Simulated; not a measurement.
# BiB (h-MgO (five-fold) type): testing the settings of Wannier runs

Does this Wannier input for BiB (h-MgO (five-fold) type) end well? It is run as it stands.

Method: plane waves, PAW; settings as the input shows.

2 further runs of the same task are left out: 2 that didn't finish.

### 1 Starting point

Symmetry: P6_3/mmc, No. 194, hexagonal system. The conventional cell has a = 4.161 Å, b = 4.161 Å, c = 5.589 Å, α = 90.00°, β = 90.00°, γ = 120.00°. B (site symmetry -6m2) has 3 Bi at 2.40 Å as nearest neighbours. Bi (site symmetry -6m2) is surrounded by 3 B at 2.40 Å.

Structure file:

```cif
data_structure
_symmetry_space_group_name_H-M 'P6_3/mmc'
_symmetry_Int_Tables_number 194
_cell_length_a 4.1609
_cell_length_b 4.1609
_cell_length_c 5.5893
_cell_angle_alpha 90.000
_cell_angle_beta 90.000
_cell_angle_gamma 120.000
_cell_volume 83.80
loop_
_atom_site_label
_atom_site_type_symbol
_atom_site_symmetry_multiplicity
_atom_site_Wyckoff_symbol
_atom_site_fract_x
_atom_site_fract_y
_atom_site_fract_z
_atom_site_occupancy
B1 B 2 c 0.33333 0.66667 0.25000 1
Bi1 Bi 2 d 0.66667 0.33333 0.25000 1
```

Cell and atoms come from an earlier r2SCAN relaxation. No run includes spin-orbit coupling, which matters for Bi.

### 2 Run 1

The input, input.yaml:

```yaml
crystal:
  lattice:
    - [4.1609172443, 0.0, 0.0]
    - [-2.0804586222, 3.6034600366, 0.0]
    - [0.0, 0.0, 5.5892505638]
  atoms:
    - { symbol: B, position: [0.3333333333, 0.6666666667, 0.25] }
    - { symbol: B, position: [0.6666666667, 0.3333333333, 0.75] }
    - { symbol: Bi, position: [0.6666666667, 0.3333333333, 0.25] }
    - { symbol: Bi, position: [0.3333333333, 0.6666666667, 0.75] }
kpoints:
  mp_grid: { grid: [6, 6, 4] }
  band_path:
    path:
      - [[0.0, 0.0, 0.0], [0.5, 2.286574921277e-17, 0.0], [0.3333333333333, 0.3333333333333, 0.0], [0.0, 0.0, 0.0], [0.0, 0.0, 0.5], [0.5, 2.286574921277e-17, 0.5], [0.3333333333333, 0.3333333333333, 0.5], [0.0, 0.0, 0.5]]
      - [[0.5, 2.286574921277e-17, 0.5], [0.5, 2.286574921277e-17, 0.0]]
      - [[0.3333333333333, 0.3333333333333, 0.5], [0.3333333333333, 0.3333333333333, 0.0]]
    npoints: 10
hamiltonian:
  xc: pbe
scf:
  occupations: { method: fermi_dirac, width: 0.02 }
  n_extra_bands: 6
output:
  forces: false
  stress: false
  eigenvalues: true
  wannier:
    kmesh: [6, 6, 4]
    projections: [{ species: B, l: f }]
    minimise: true
    write_hr: true
    conv_tol: 1.0e-08
    max_iter: 1000
```

Started as:

```
$ dft run input.yaml --threads 4 --pin off --max-ram 3686MiB --backend cpu --events-out ev --progress --plain --runs-dir out
```

Log:

```text
Error: inconsistent input (output.wannier.projections): the file of B doesn't list 4f, and it can't be added: PBE doesn't bind the shell 4f of the free atom, whose level lies at +1.10 eV. Type an atom or ion with it (hamiltonian.pseudopotentials.projection_atoms), take another file or name another shell
```

Run time: 0.05 s. Hardware: 4 threads of Arm Neoverse V2, shared host; peak memory 0.072 GiB.

**Diagnosis.** Refused before any calculation. F orbitals are asked of an element that binds none here. To mend it, project on valence shells.

### 3 Summary

| run | settings | ended | fault | time |
| --- | --- | --- | --- | --- |
| 1 | PBE, 14 functions, 6×6×4 | refused | f orbitals are asked of an element that binds none here | 0.05 s |

**Reading.** 1 refused. No run passed without a fault or warning, so no result is quoted.
